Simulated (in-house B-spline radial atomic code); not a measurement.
# Br¹²⁺: excited configurations

How much energy does it take to promote electrons of Br¹²⁺ to other shells? Each configuration is solved by itself and compared with the reference.

Method: Dirac-Hartree-Fock, average of configuration, Fermi nucleus, basis-set limit. Code: in-house B-spline radial atomic code version 1.

## Step 1: What is computed

| Item | Value |
| --- | --- |
| element | bromine (Z = 35) |
| charge | +12 |
| electrons | 23 |
| configuration | [Ar] 3d5 |
| Hamiltonian | Dirac-Coulomb |
| nucleus | Fermi, rms radius 4.163 fm |

Outer shells as boxes (Hund's rule):

[Ar] 3d5
```
[Ar] core
3d [↑ ][↑ ][↑ ][↑ ][↑ ]
```

The boxes draw the filling by Hund's rule, which heavy ions in jj coupling don't follow; these runs average over all states of the configuration.

Settings of the run:

```ini
Z = 35
electrons = 23.0
configuration = [Ar] 3d5
hamiltonian = dirac
method = hf
spin_polarised = False
nucleus = fermi
rms_radius = 4.1629
mass_number = 79
atomic_mass = 78.918337574
speed_of_light = 137.035999084
```

From the earlier run of the reference: total energy -2542.978446 hartree. Levels, eight at most:

| orbital | occupation | energy (eV) | <r> (bohr) |
| --- | --- | --- | --- |
| 2s1/2 | 2 | -2165.41 | 0.1882 |
| 2p1/2 | 2 | -1977.27 | 0.1622 |
| 2p3/2 | 4 | -1929.24 | 0.1660 |
| 3s1/2 | 2 | -574.72 | 0.5192 |
| 3p1/2 | 2 | -505.20 | 0.5160 |
| 3p3/2 | 4 | -496.87 | 0.5236 |
| 3d3/2 | 2 | -391.14 | 0.4953 |
| 3d5/2 | 3 | -389.70 | 0.4976 |

## Step 2: Configuration [Ar] 3d4 6p1

The settings differ from step 1 so:

```diff
@@ -2,3 +2,3 @@
 electrons = 23.0
-configuration = [Ar] 3d5
+configuration = [Ar] 3d4 6p1
 hamiltonian = dirac
```

Main fields of the result record, rounded:

```text
{
  "status": "converged",
  "iterations": 9,
  "energy [hartree]": {"total": -2531.74212019, "kinetic": 2599.36326208, "nuclear": -5810.8377616, "coulomb": 755.990714106, "exact_exchange": -76.2583347853},
  "breit [hartree]": {"gaunt": 1.416855, "retardation": -0.1342106, "frequency_dependence": -0.006381242},
  "qed [hartree]": {"self_energy": 0.9597525, "uehling": -0.09705006, "wichmann_kroll": 0.00104207},
  "recoil [hartree]": 0.0131206,
  "total_with_corrections [hartree]": -2529.58899219,
  "orbitals [hartree, bohr; first row names the columns]": [
    ["name", "occ", "eps", "<r>"],
    ["1s1/2", 2.0, -512.47333, 0.042736],
    ["2s1/2", 2.0, -81.103529, 0.18805],
    ["2p1/2", 2.0, -74.191268, 0.16209],
    ["2p3/2", 4.0, -72.425035, 0.16586],
    ["3s1/2", 2.0, -22.266871, 0.51353],
    ["3p1/2", 2.0, -19.698948, 0.50898],
    ["3p3/2", 4.0, -19.383575, 0.51635],
    ["3d3/2", 1.6, -15.606587, 0.48366],
    ["3d5/2", 2.4, -15.551159, 0.48587],
    ["6p1/2", 0.33333, -3.0254994, 3.1645],
    ["6p3/2", 0.66667, -3.0083759, 3.183]
  ],
  "sum_r [bohr^k]": {"-1": 166.0245, "1": 10.67638, "2": 15.11476},
  "energy_minus_base [hartree]": 11.2363253,
  "energy_minus_base_with_corrections [hartree]": 11.2357167
}
```

Run time: 1.1 s. Hardware: 1 thread, shared host.

energy_minus_base is the energy less that of the reference run.

## Step 3: [Ne] 3s2 3p5 3d5 4s1

The settings differ from step 2 so:

```diff
@@ -2,3 +2,3 @@
 electrons = 23.0
-configuration = [Ar] 3d4 6p1
+configuration = [Ne] 3s2 3p5 3d5 4s1
 hamiltonian = dirac
```

Result record:

```text
{
  "status": "converged",
  "iterations": 8,
  "energy [hartree]": {"total": -2533.46754673, "kinetic": 2600.95945167, "nuclear": -5827.65537812, "coulomb": 768.393091789, "exact_exchange": -75.1647120669},
  "breit [hartree]": {"gaunt": 1.407639, "retardation": -0.1327071, "frequency_dependence": -0.006216713},
  "qed [hartree]": {"self_energy": 0.9616056, "uehling": -0.0972552, "wichmann_kroll": 0.001044241},
  "recoil [hartree]": 0.01311485,
  "total_with_corrections [hartree]": -2531.32032174,
  "orbitals [hartree, bohr; first row names the columns]": [
    ["name", "occ", "eps", "<r>"],
    ["1s1/2", 2.0, -511.98836, 0.04273],
    ["2s1/2", 2.0, -80.443782, 0.188],
    ["2p1/2", 2.0, -73.529978, 0.16232],
    ["2p3/2", 4.0, -71.761674, 0.16611],
    ["3s1/2", 2.0, -21.599639, 0.51492],
    ["3p1/2", 1.6667, -19.150386, 0.51039],
    ["3p3/2", 3.3333, -18.838856, 0.51783],
    ["3d3/2", 2.0, -14.948426, 0.48695],
    ["3d5/2", 3.0, -14.894146, 0.48918],
    ["4s1/2", 1.0, -8.7761646, 1.1342]
  ],
  "sum_r [bohr^k]": {"-1": 166.505, "1": 8.632826, "2": 5.274697},
  "energy_minus_base [hartree]": 9.51089879,
  "energy_minus_base_with_corrections [hartree]": 9.50438711
}
```

It took 0.79 s on 1 thread, shared host.

## Step 4: Configuration [Ar] 3d4 4s1

The settings differ from step 3 so:

```diff
@@ -2,3 +2,3 @@
 electrons = 23.0
-configuration = [Ne] 3s2 3p5 3d5 4s1
+configuration = [Ar] 3d4 4s1
 hamiltonian = dirac
```

Result record:

```text
{
  "status": "converged",
  "iterations": 9,
  "energy [hartree]": {"total": -2537.51176877, "kinetic": 2605.33514229, "nuclear": -5835.25292283, "coulomb": 768.858213205, "exact_exchange": -76.4522014381},
  "breit [hartree]": {"gaunt": 1.418779, "retardation": -0.134339, "frequency_dependence": -0.006357189},
  "qed [hartree]": {"self_energy": 0.9618454, "uehling": -0.09724708, "wichmann_kroll": 0.001044172},
  "recoil [hartree]": 0.01315489,
  "total_with_corrections [hartree]": -2535.35488823,
  "orbitals [hartree, bohr; first row names the columns]": [
    ["name", "occ", "eps", "<r>"],
    ["1s1/2", 2.0, -511.83487, 0.042736],
    ["2s1/2", 2.0, -80.509394, 0.18805],
    ["2p1/2", 2.0, -73.580883, 0.16212],
    ["2p3/2", 4.0, -71.815343, 0.1659],
    ["3s1/2", 2.0, -21.740798, 0.51398],
    ["3p1/2", 2.0, -19.15208, 0.51017],
    ["3p3/2", 4.0, -18.83802, 0.51763],
    ["3d3/2", 1.6, -15.050348, 0.48548],
    ["3d5/2", 2.4, -14.995316, 0.48772],
    ["4s1/2", 1.0, -8.7869501, 1.1331]
  ],
  "sum_r [bohr^k]": {"-1": 166.7221, "1": 8.648627, "2": 5.284784},
  "energy_minus_base [hartree]": 5.46667675,
  "energy_minus_base_with_corrections [hartree]": 5.46982062
}
```

It took 0.86 s on 1 thread, shared host.

## Step 5: [Ne] 3s2 3p5 3d5 5f1

The settings differ from step 4 so:

```diff
@@ -2,3 +2,3 @@
 electrons = 23.0
-configuration = [Ar] 3d4 4s1
+configuration = [Ne] 3s2 3p5 3d5 5f1
 hamiltonian = dirac
```

Result record:

```text
{
  "status": "converged",
  "iterations": 9,
  "energy [hartree]": {"total": -2528.21724925, "kinetic": 2595.48373575, "nuclear": -5807.4289746, "coulomb": 758.714696234, "exact_exchange": -74.9867066367},
  "breit [hartree]": {"gaunt": 1.404831, "retardation": -0.1324349, "frequency_dependence": -0.006232098},
  "qed [hartree]": {"self_energy": 0.9595057, "uehling": -0.09705958, "wichmann_kroll": 0.001042153},
  "recoil [hartree]": 0.01308232,
  "total_with_corrections [hartree]": -2526.07451425,
  "orbitals [hartree, bohr; first row names the columns]": [
    ["name", "occ", "eps", "<r>"],
    ["1s1/2", 2.0, -512.50365, 0.042729],
    ["2s1/2", 2.0, -80.896984, 0.18798],
    ["2p1/2", 2.0, -74.001567, 0.16228],
    ["2p3/2", 4.0, -72.232171, 0.16607],
    ["3s1/2", 2.0, -21.972404, 0.51458],
    ["3p1/2", 1.6667, -19.544527, 0.5094],
    ["3p3/2", 3.3333, -19.231805, 0.51676],
    ["3d3/2", 2.0, -15.354483, 0.48535],
    ["3d5/2", 3.0, -15.299813, 0.48756],
    ["5f5/2", 0.42857, -3.523114, 2.2812],
    ["5f7/2", 0.57143, -3.5224353, 2.282]
  ],
  "sum_r [bohr^k]": {"-1": 165.9271, "1": 9.765966, "2": 9.775264},
  "energy_minus_base [hartree]": 14.7611963,
  "energy_minus_base_with_corrections [hartree]": 14.7501946
}
```

Run time: 1.4 s. Hardware: 1 thread, shared host.

## Step 6: [Ar] 3d4 7d1

The settings differ from step 5 so:

```diff
@@ -2,3 +2,3 @@
 electrons = 23.0
-configuration = [Ne] 3s2 3p5 3d5 5f1
+configuration = [Ar] 3d4 7d1
 hamiltonian = dirac
```

Result record:

```text
{
  "status": "converged",
  "iterations": 8,
  "energy [hartree]": {"total": -2530.67381779, "kinetic": 2598.2762072, "nuclear": -5806.03038411, "coulomb": 753.319304032, "exact_exchange": -76.2389449122},
  "breit [hartree]": {"gaunt": 1.416159, "retardation": -0.1340933, "frequency_dependence": -0.006373607},
  "qed [hartree]": {"self_energy": 0.9597504, "uehling": -0.09705153, "wichmann_kroll": 0.001042085},
  "recoil [hartree]": 0.01311479,
  "total_with_corrections [hartree]": -2528.52127043,
  "orbitals [hartree, bohr; first row names the columns]": [
    ["name", "occ", "eps", "<r>"],
    ["1s1/2", 2.0, -512.60764, 0.042736],
    ["2s1/2", 2.0, -81.226237, 0.18805],
    ["2p1/2", 2.0, -74.314965, 0.16209],
    ["2p3/2", 4.0, -72.548538, 0.16586],
    ["3s1/2", 2.0, -22.383065, 0.51347],
    ["3p1/2", 2.0, -19.814601, 0.50894],
    ["3p3/2", 4.0, -19.499128, 0.51631],
    ["3d3/2", 1.6, -15.724281, 0.48343],
    ["3d5/2", 2.4, -15.66882, 0.48564],
    ["7d3/2", 0.4, -1.9469115, 4.788],
    ["7d5/2", 0.6, -1.9449997, 4.793]
  ],
  "sum_r [bohr^k]": {"-1": 165.8872, "1": 12.28925, "2": 29.60774},
  "energy_minus_base [hartree]": 12.3046277,
  "energy_minus_base_with_corrections [hartree]": 12.3034384
}
```

Run time: 1.1 s. Hardware: 1 thread, shared host.

Radial density 4πr²n(r) and radial functions P(r) = rR(r):

| r (bohr) | 4πr²n | 3d5/2 | 7d5/2 |
| --- | --- | --- | --- |
| 0.00410 | 5.449 | 0.0001 | 0.0000 |
| 0.00635 | 10.85 | 0.0002 | 0.0000 |
| 0.00983 | 19.82 | 0.0007 | 0.0002 |
| 0.0152 | 31.73 | 0.0025 | 0.0006 |
| 0.0236 | 41.93 | 0.0086 | 0.0019 |
| 0.0366 | 42.59 | 0.0278 | 0.0061 |
| 0.0566 | 36.47 | 0.0829 | 0.0180 |
| 0.0878 | 41.97 | 0.2243 | 0.0483 |
| 0.136 | 51.47 | 0.5218 | 0.1095 |
| 0.211 | 33.38 | 0.9899 | 0.1926 |
| 0.326 | 24.18 | 1.4069 | 0.2124 |
| 0.506 | 25.97 | 1.3484 | 0.0231 |
| 0.783 | 7.438 | 0.7416 | -0.2769 |
| 1.21 | 0.3073 | 0.1795 | -0.0547 |
| 1.88 | 0.1089 | 0.0118 | 0.3292 |
| 2.91 | 0.1746 | -0.0003 | -0.4174 |
| 4.51 | 0.1799 | 0.0004 | 0.4231 |
| 6.99 | 0.08564 | 0.0003 | 0.2932 |
| 10.8 | 2.727e-05 | 0.0000 | 0.0052 |
| 16.8 | 3.462e-12 | 0.0000 | 0.0000 |

Clear maxima of the radial density (full grid of the record): 0.029, 0.14, 0.41, 1.9, 2.9, 5.6 bohr.

X-ray form factor of the spherical density:

| sinθ/λ (1/Å) | f (electrons) |
| --- | --- |
| 0 | 23.000 |
| 0.1 | 21.792 |
| 0.2 | 20.994 |
| 0.3 | 19.671 |
| 0.4 | 18.156 |
| 0.6 | 14.696 |
| 0.8 | 11.560 |
| 1 | 9.213 |
| 1.4 | 6.668 |
| 1.8 | 5.478 |
| 2.5 | 3.911 |
| 4 | 1.809 |
| 6 | 1.121 |

## Step 7: The excitation energies

| net move | configuration | energy above the reference (eV) | with Breit, QED, recoil (eV) | largest <r> (bohr) |
| --- | --- | --- | --- | --- |
| 3d → 4s | [Ar] 3d4 4s1 | 148.76 | 148.84 | 1.13 |
| 3p → 4s | [Ne] 3s2 3p5 3d5 4s1 | 258.80 | 258.63 | 1.13 |
| 3d → 6p | [Ar] 3d4 6p1 | 305.76 | 305.74 | 3.18 |
| 3d → 7d | [Ar] 3d4 7d1 | 334.83 | 334.79 | 4.79 |
| 3p → 5f | [Ne] 3s2 3p5 3d5 5f1 | 401.67 | 401.37 | 2.28 |

Quantum defects of the promoted electron, δ = n − ζ/√(−2ε) with ζ = 13 and ε its orbital energy in hartree:

| promotion | δ |
| --- | --- |
| 3d → 4s | 0.899 |
| 3p → 4s | 0.897 |
| 3d → 6p | 0.705 |
| 3d → 7d | 0.410 |
| 3p → 5f | 0.102 |

**Reading.** At the bottom stands 3d → 4s (148.76 eV), at the top 3p → 5f (401.67 eV). Koopmans' estimate of the ionisation threshold is 389.70 eV; 1 configuration exceeds it by over 2 % and could autoionise. Of those tabulated, the defect is largest for 4s (0.90) and least for 5f (0.10): low angular momentum penetrates the core, high angular momentum stays outside it. Two partly filled shells share a symmetry and can mix in the average, which may lower the energy, for: 3d → 7d. These are averages over configurations, without correlation, not spectroscopic levels.
